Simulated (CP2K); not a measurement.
**PM3 run of C2H9NSi (SMILES CNC[SiH3])**

Aim: the energy difference between two shapes of C2H9NSi at PM3, from 2 runs. 

The calculation is run with CP2K 2026.2.

1 further run of the same task is left out (set aside as unsound or not needed).

**1. The molecule**

C2H9NSi: 13 atoms, total charge 0, spin state singlet. As SMILES, `CNC[SiH3]`. The coordinates come from a GFN2-xTB relaxation. This is one conformer, not always the lowest.

Bond lengths: C1–N2 1.447 Å, N2–C3 1.453 Å, C3–Si4 1.903 Å, C1–H5 1.089 Å, C1–H6 1.102 Å, C1–H7 1.091 Å, N2–H8 1.016 Å, C3–H9 1.105 Å, C3–H10 1.094 Å, Si4–H11 1.465 Å, Si4–H12 1.460 Å, Si4–H13 1.467 Å. Some angles: C1–N2–C3 113.2°, N2–C3–Si4 110.2°, C1–N2–H8 109.4°, C3–N2–H8 109.4°, N2–C1–H5 109.2°, N2–C1–H6 113.5°, N2–C1–H7 108.6°, N2–C3–H9 112.1°, N2–C3–H10 107.2°, Si4–C3–H9 111.2°.

**2. Energy and forces at PM3**

mol.inp

```
&FORCE_EVAL
    METHOD QUICKSTEP
    &DFT
        &QS
            METHOD PM3
            EPS_DEFAULT 1.0E-10
            &SE
                &COULOMB
                    CUTOFF [angstrom] 50
                    RC_RANGE [angstrom] 0
                &END COULOMB
                &EXCHANGE
                    CUTOFF [angstrom] 50
                    RC_RANGE [angstrom] 0
                &END EXCHANGE
            &END SE
        &END QS
        &POISSON
            PERIODIC NONE
            POISSON_SOLVER ANALYTIC
        &END POISSON
        &SCF
            SCF_GUESS ATOMIC
            EPS_SCF 1.0E-06
            MAX_SCF 150
            &DIAGONALIZATION
                ALGORITHM STANDARD
            &END DIAGONALIZATION
            &MIXING
                METHOD DIRECT_P_MIXING
                ALPHA 0.4
            &END MIXING
        &END SCF
        &PRINT
            &MOMENTS
                PERIODIC F
                REFERENCE COM
                MAX_MOMENT 1
            &END MOMENTS
            &MO ON
                ENERGIES T
                OCCUPATION_NUMBERS T
                NDIGITS 6
                &EACH
                    QS_SCF 0
                &END EACH
                ADD_LAST NUMERIC
            &END MO
            &HIRSHFELD OFF
            &END HIRSHFELD
        &END PRINT
    &END DFT
    &SUBSYS
        &CELL
            ABC 11.7 13 10.6
            PERIODIC NONE
        &END CELL
        &COORD
            SCALED T
            C    0.42217350   0.64836038   0.51362264
            N    0.43486752   0.53800500   0.52509811
            C    0.54244359   0.50015577   0.47485094
            Si   0.54984615   0.35445115   0.49051698
            H    0.34152906   0.67162500   0.55623302
            H    0.49205726   0.69205654   0.55826792
            H    0.42025299   0.66826192   0.41363679
            H    0.42814274   0.51760115   0.61731226
            H    0.61692137   0.53735808   0.51986887
            H    0.54558291   0.52191731   0.37519811
            H    0.65847094   0.31902269   0.43718302
            H    0.45322308   0.30794346   0.42464717
            H    0.54575556   0.32739577   0.62480189
        &END COORD
    &END SUBSYS
    &PRINT
        &FORCES ON
        &END FORCES
    &END PRINT
&END FORCE_EVAL

&GLOBAL
    PROJECT mol
    RUN_TYPE ENERGY_FORCE
    PRINT_LEVEL MEDIUM
&END GLOBAL
```

Started as:

```console
OMP_NUM_THREADS=1 cp2k.psmp -i mol.inp -o mol.out
```

What it wrote:

```text
CP2K| version string:                                       CP2K version 2026.2
 CP2K| Input file name                                                   mol.inp

 GLOBAL| Basis set file name                                           BASIS_SET
 GLOBAL| Potential file name                                           POTENTIAL
 GLOBAL| Coordinate file name                                      __STD_INPUT__
 GLOBAL| Method name                                                        CP2K
 GLOBAL| Project name                                                        mol
 GLOBAL| Run type                                                   ENERGY_FORCE
 GLOBAL| FFT library                                                       FFTW3
 GLOBAL| Diagonalization library                                       ScaLAPACK
 GLOBAL| Global print level                                               MEDIUM
 GLOBAL| Total number of message passing processes                             1
 GLOBAL| Number of threads for this process                                    1
 GLOBAL| CPU model name                                                  UNKNOWN

 CELL| Volume [angstrom^3]:                                          1612.260000
 CELL| Vector a [angstrom]:      11.700     0.000     0.000   |a| =    11.700000
 CELL| Vector b [angstrom]:       0.000    13.000     0.000   |b| =    13.000000
 CELL| Vector c [angstrom]:       0.000     0.000    10.600   |c| =    10.600000
 CELL| Angle (b,c), alpha [degree]:                                    90.000000
 CELL| Angle (a,c), beta  [degree]:                                    90.000000
 CELL| Angle (a,b), gamma [degree]:                                    90.000000
 CELL| Numerically orthorhombic:                                             YES
 CELL| Periodicity                                                          NONE

 GENERATE|  Preliminary Number of Bonds generated:                             0
 GENERATE|  Achieved consistency in connectivity generation.

                                   2008 - 2015

 SEMIEMPIRICAL|                             Coulomb Integral cutoff/taper values
 SEMIEMPIRICAL| Cutoff [a.u.]                                             94.486
 SEMIEMPIRICAL| Taper  [a.u.]                                             94.486
 SEMIEMPIRICAL| Range  [a.u.]                                              0.000

 SEMIEMPIRICAL|                            Exchange Integral cutoff/taper values
 SEMIEMPIRICAL| Cutoff [a.u.]                                             94.486
 SEMIEMPIRICAL| Taper  [a.u.]                                             94.486
 SEMIEMPIRICAL| Range  [a.u.]                                              0.000

 ATOMIC KIND INFORMATION

  1. Atomic kind: C                                     Number of atoms:       2

     Orbital Basis Set                                             Carbon_STO-6G

       Number of orbital shell sets:                                           2
       Number of orbital shells:                                               2
       Number of primitive Cartesian functions:                               12
       Number of Cartesian basis functions:                                    4
       Number of spherical basis functions:                                    4
       Norm type:                                                              2

     AE Potential information for                                         Carbon
       Gaussian exponent of the core charge distribution:               3.373250
       Electronic configuration (s p d ...):                       2   2   0   0

  2. Atomic kind: N                                     Number of atoms:       1

     Orbital Basis Set                                           Nitrogen_STO-6G

       Number of orbital shell sets:                                           2
       Number of orbital shells:                                               2
       Number of primitive Cartesian functions:                               12
       Number of Cartesian basis functions:                                    4
       Number of spherical basis functions:                                    4
       Norm type:                                                              2

     AE Potential information for                                       Nitrogen
       Gaussian exponent of the core charge distribution:               3.555556
       Electronic configuration (s p d ...):                       2   3   0   0

  3. Atomic kind: Si                                    Number of atoms:       1

     Orbital Basis Set                                            Silicon_STO-6G

       Number of orbital shell sets:                                           2
       Number of orbital shells:                                               2
       Number of primitive Cartesian functions:                               12
       Number of Cartesian basis functions:                                    4
       Number of spherical basis functions:                                    4
       Norm type:                                                              2

     AE Potential information for                                        Silicon
       Gaussian exponent of the core charge distribution:               1.623245
       Electronic configuration (s p d ...):                       2   2   0   0

  4. Atomic kind: H                                     Number of atoms:       9

     Orbital Basis Set                                           Hydrogen_STO-6G

       Number of orbital shell sets:                                           1
       Number of orbital shells:                                               1
       Number of primitive Cartesian functions:                                6
       Number of Cartesian basis functions:                                    1
       Number of spherical basis functions:                                    1
       Norm type:                                                              2

     AE Potential information for                                       Hydrogen
       Gaussian exponent of the core charge distribution:              12.500000
       Electronic configuration (s p d ...):                       1   0   0   0

 MOLECULE KIND INFORMATION

 All atoms are their own molecule, skipping detailed information

 TOTAL NUMBERS AND MAXIMUM NUMBERS

  Total number of            - Atomic kinds:                                   4
                             - Atoms:                                         13
                             - Shell sets:                                    17
                             - Shells:                                        17
                             - Primitive Cartesian functions:                102
                             - Cartesian basis functions:                     25
                             - Spherical basis functions:                     25

  Maximum angular momentum of the orbital basis functions:                     1

 MODULE QUICKSTEP: ATOMIC COORDINATES IN ANGSTROM

   Atom Kind Element         X             Y             Z       Z(eff)     Mass
      1    1 C     6      4.939430      8.428685      5.444400   4.0000  12.0107
      2    2 N     7      5.087950      6.994065      5.566040   5.0000  14.0067
      3    1 C     6      6.346590      6.502025      5.033420   4.0000  12.0107
      4    3 Si   14      6.433200      4.607865      5.199480   4.0000  28.0855
      5    4 H     1      3.995890      8.731125      5.896070   1.0000   1.0079
      6    4 H     1      5.757070      8.996735      5.917640   1.0000   1.0079
      7    4 H     1      4.916960      8.687405      4.384550   1.0000   1.0079
      8    4 H     1      5.009270      6.728815      6.543510   1.0000   1.0079
      9    4 H     1      7.217980      6.985655      5.510610   1.0000   1.0079
     10    4 H     1      6.383320      6.784925      3.977100   1.0000   1.0079
     11    4 H     1      7.704110      4.147295      4.634140   1.0000   1.0079
     12    4 H     1      5.302710      4.003265      4.501260   1.0000   1.0079
     13    4 H     1      6.385340      4.256145      6.622900   1.0000   1.0079

 SCF PARAMETERS         Density guess:                                    ATOMIC
                        --------------------------------------------------------
                        max_scf:                                             150
                        max_scf_history:                                       0
                        max_diis:                                              4
                        --------------------------------------------------------
                        eps_scf:                                        1.00E-06
                        eps_scf_history:                                0.00E+00
                        eps_diis:                                       1.00E-01
                        eps_eigval:                                     1.00E-05
                        --------------------------------------------------------
                        level_shift [a.u.]:                             0.000000
                        --------------------------------------------------------
                        Mixing method:                           DIRECT_P_MIXING
                        --------------------------------------------------------
                        No outer SCF

 PW_GRID| Information for grid number                                          1
 PW_GRID| Cutoff [a.u.]                                                      1.0
 PW_GRID| spherical cutoff:                                                   NO
 PW_GRID|   Bounds   1             -4       4                Points:           9
 PW_GRID|   Bounds   2             -6       5                Points:          12
 PW_GRID|   Bounds   3             -4       4                Points:           9
 PW_GRID| Volume element (a.u.^3)   11.19         Volume (a.u.^3)     10880.0699
 PW_GRID| Grid span                                                    FULLSPACE

 POISSON| Solver                                                        ANALYTIC
 POISSON| Periodicity                                                       NONE

 Extrapolation method: initial_guess

 Number of electrons:                                                         26
 Number of occupied orbitals:                                                 13
 Number of molecular orbitals:                                                13

 Number of orbital functions:                                                 25
 Number of independent orbital functions:                                     25

 SCF WAVEFUNCTION OPTIMIZATION

  Step     Update method      Time    Convergence         Total energy    Change
  ------------------------------------------------------------------------------
     1 P_Mix/Diag. 0.40E+00    0.0     0.89021382       -15.5305963606 -1.55E+01
     2 P_Mix/Diag. 0.40E+00    0.0     0.52482582       -17.7489152525 -2.22E+00
     3 P_Mix/Diag. 0.40E+00    0.0     0.30854029       -19.4198889693 -1.67E+00
     4 P_Mix/Diag. 0.40E+00    0.0     0.18315283       -20.5476502782 -1.13E+00
     5 P_Mix/Diag. 0.40E+00    0.0     0.11106263       -21.2705038180 -7.23E-01
     6 P_Mix/Diag. 0.40E+00    0.0     0.06736858       -21.7214185007 -4.51E-01
     7 DIIS/Diag.  0.42E-02    0.0     0.06984146       -21.9984829894 -2.77E-01
     8 DIIS/Diag.  0.76E-03    0.0     0.00348505       -22.4254591700 -4.27E-01
     9 DIIS/Diag.  0.99E-03    0.0     0.00439153       -22.4254368409  2.23E-05
    10 DIIS/Diag.  0.12E-02    0.0     0.00571348       -22.4254146106  2.22E-05
    11 DIIS/Diag.  0.71E-03    0.0     0.00362650       -22.4254547724 -4.02E-05
    12 DIIS/Diag.  0.65E-04    0.0     0.00014458       -22.4254638310 -9.06E-06
    13 DIIS/Diag.  0.31E-04    0.0     0.00014535       -22.4254638964 -6.54E-08
    14 DIIS/Diag.  0.51E-05    0.0     0.00002091       -22.4254639222 -2.58E-08
    15 DIIS/Diag.  0.14E-05    0.0     0.00000497       -22.4254639229 -6.88E-10
    16 DIIS/Diag.  0.32E-06    0.0     0.00000111       -22.4254639229 -4.78E-11
    17 DIIS/Diag.  0.13E-06    0.0     0.00000020       -22.4254639229 -3.06E-12

  *** SCF run converged in    17 steps ***

  Core-core repulsion energy [eV]:                           1649.51647204368646
  Core Hamiltonian energy [eV]:                              -894.28355946251259
  Two-electron integral energy [eV]:                        -2730.92163909815736
  Electronic energy [eV]:                                   -2259.74437901159126

  Total energy [eV]:                                         -610.22790696790491

  Atomic reference energy [eV]:                               610.27728057025206
  Heat of formation [kcal/mol]:                                 1.13858240876932

 MO| EIGENVALUES AND OCCUPATION NUMBERS
 MO|
 MO|  Index      Eigenvalue [a.u.]        Eigenvalue [eV]             Occupation
 MO|      1              -1.292791             -35.178625               2.000000
 MO|      2              -0.982905             -26.746209               2.000000
 MO|      3              -0.778673             -21.188780               2.000000
 MO|      4              -0.619990             -16.870792               2.000000
 MO|      5              -0.579778             -15.776574               2.000000
 MO|      6              -0.564865             -15.370748               2.000000
 MO|      7              -0.538040             -14.640807               2.000000
 MO|      8              -0.496339             -13.506076               2.000000
 MO|      9              -0.462806             -12.593585               2.000000
 MO|     10              -0.423939             -11.535963               2.000000
 MO|     11              -0.414811             -11.287583               2.000000
 MO|     12              -0.404831             -11.016021               2.000000
 MO|     13              -0.329055              -8.954052               2.000000
 MO| Sum:                                                              26.000000
 MO| E(Fermi):           -0.329055 a.u.         -8.954052 eV

 POPULATION ANALYSIS

  # Atom   Element   Kind        Atomic population                    Net charge
       1      C         1                 4.108036                     -0.108036
       3      C         1                 4.247064                     -0.247064
       2      N         2                 5.035188                     -0.035188
       4      Si        3                 3.525380                      0.474620
       5      H         4                 0.956819                      0.043181
       6      H         4                 0.985007                      0.014993
       7      H         4                 0.956554                      0.043446
       8      H         4                 0.957115                      0.042885
       9      H         4                 0.958836                      0.041164
      10      H         4                 0.932085                      0.067915
      11      H         4                 1.115597                     -0.115597
      12      H         4                 1.103377                     -0.103377
      13      H         4                 1.118942                     -0.118942
 # Total charge                          26.000000                     -0.000000

 SE_DIPOLE| Dipole type                                             non-periodic
 SE_DIPOLE| Moment [a.u.]          -0.35354127      -0.23354833      -0.20539820
 SE_DIPOLE| Moment [Debye]         -0.89861219      -0.59362058      -0.52207010
 SE_DIPOLE| Derivative [a.u.]       0.00000000       0.00000000       0.00000000

 ENERGY| Total FORCE_EVAL ( QS ) energy [hartree]            -22.425463922919299

 FORCES| Atomic forces [hartree/bohr]
 FORCES|   Atom     x               y               z               |f|
 FORCES|      1  1.66388464E-03  1.67919935E-02  7.22542005E-04   1.68896899E-02
 FORCES|      2 -1.08084690E-02 -1.76934153E-02  1.98715041E-02   2.87185762E-02
 FORCES|      3  1.06125810E-02 -9.24662723E-03 -1.10830157E-03   1.41193245E-02
 FORCES|      4  5.25166737E-04  1.38841452E-02  1.13623139E-03   1.39404558E-02
 FORCES|      5 -4.61152774E-03  2.36758411E-03  2.15691120E-03   5.61461562E-03
 FORCES|      6 -7.72752518E-04  1.89026934E-03 -6.68865133E-05   2.04321766E-03
 FORCES|      7 -5.48321280E-04  2.85916287E-03 -4.41532511E-03   5.28872048E-03
 FORCES|      8  3.88442917E-04  1.58595827E-03 -1.14744532E-02   1.15900487E-02
 FORCES|      9  2.74544309E-03 -1.22150873E-03  7.69264404E-04   3.10182350E-03
 FORCES|     10  1.28645366E-03  7.74012214E-05 -6.95661134E-03   7.07498377E-03
 FORCES|     11  5.37795230E-03 -3.02675166E-03 -3.02956109E-03   6.87472450E-03
 FORCES|     12 -5.49681153E-03 -5.25362437E-03 -4.02428346E-03   8.60292760E-03
 FORCES|     13 -3.62042319E-04 -3.01458712E-03  6.41896924E-03   7.10084335E-03
 FORCES| Sum    -8.32667268E-16 -7.00828284E-16  4.78783679E-16
 FORCES| Total atomic force                                       1.18900331E-15

 MEMORY| Estimated peak process memory [MiB]                                 138

 -------------------------------------------------------------------------------
 ----                             MULTIGRID INFO                            ----
 -------------------------------------------------------------------------------
 total grid count     :          1806              cutoff [a.u.]            1.00

 -------------------------------------------------------------------------------
 -                                                                             -
 -                                T I M I N G                                  -
 -                                                                             -
 -------------------------------------------------------------------------------
 SUBROUTINE                       CALLS  ASD         SELF TIME        TOTAL TIME
                                MAXIMUM       AVERAGE  MAXIMUM  AVERAGE  MAXIMUM
 CP2K                                 1  1.0    0.004    0.004    0.051    0.051
 qs_forces                            1  2.0    0.000    0.000    0.041    0.041
 qs_energies                          1  3.0    0.000    0.000    0.038    0.038
 scf_env_do_scf                       1  4.0    0.000    0.000    0.035    0.035
 scf_env_do_scf_inner_loop           17  5.0    0.001    0.001    0.035    0.035
 qs_scf_new_mos                      17  6.0    0.000    0.000    0.022    0.022
 calculate_dm_sparse                 17  7.0    0.000    0.000    0.012    0.012
 cp_dbcsr_plus_fm_fm_t               17  8.0    0.000    0.000    0.012    0.012
 rebuild_ks_matrix                   18  6.8    0.000    0.000    0.010    0.010
 build_se_fock_matrix                18  7.8    0.000    0.000    0.010    0.010
 dbcsr_multiply_generic              17  9.0    0.001    0.001    0.009    0.009
 qs_ks_update_qs_env                 17  6.0    0.000    0.000    0.009    0.009
 build_fock_matrix_coulomb           18  8.8    0.003    0.003    0.007    0.007
 qs_init_subsys                       1  2.0    0.001    0.001    0.005    0.005
 copy_dbcsr_to_fm                    17  7.0    0.000    0.000    0.004    0.004
 -------------------------------------------------------------------------------

 -------------------------------------------------------------------------------
```

It took 0.46 s on 1 thread of Arm Neoverse N1, shared host; peak memory 0.14 GiB.

(Part 1 of 2 ends here.)
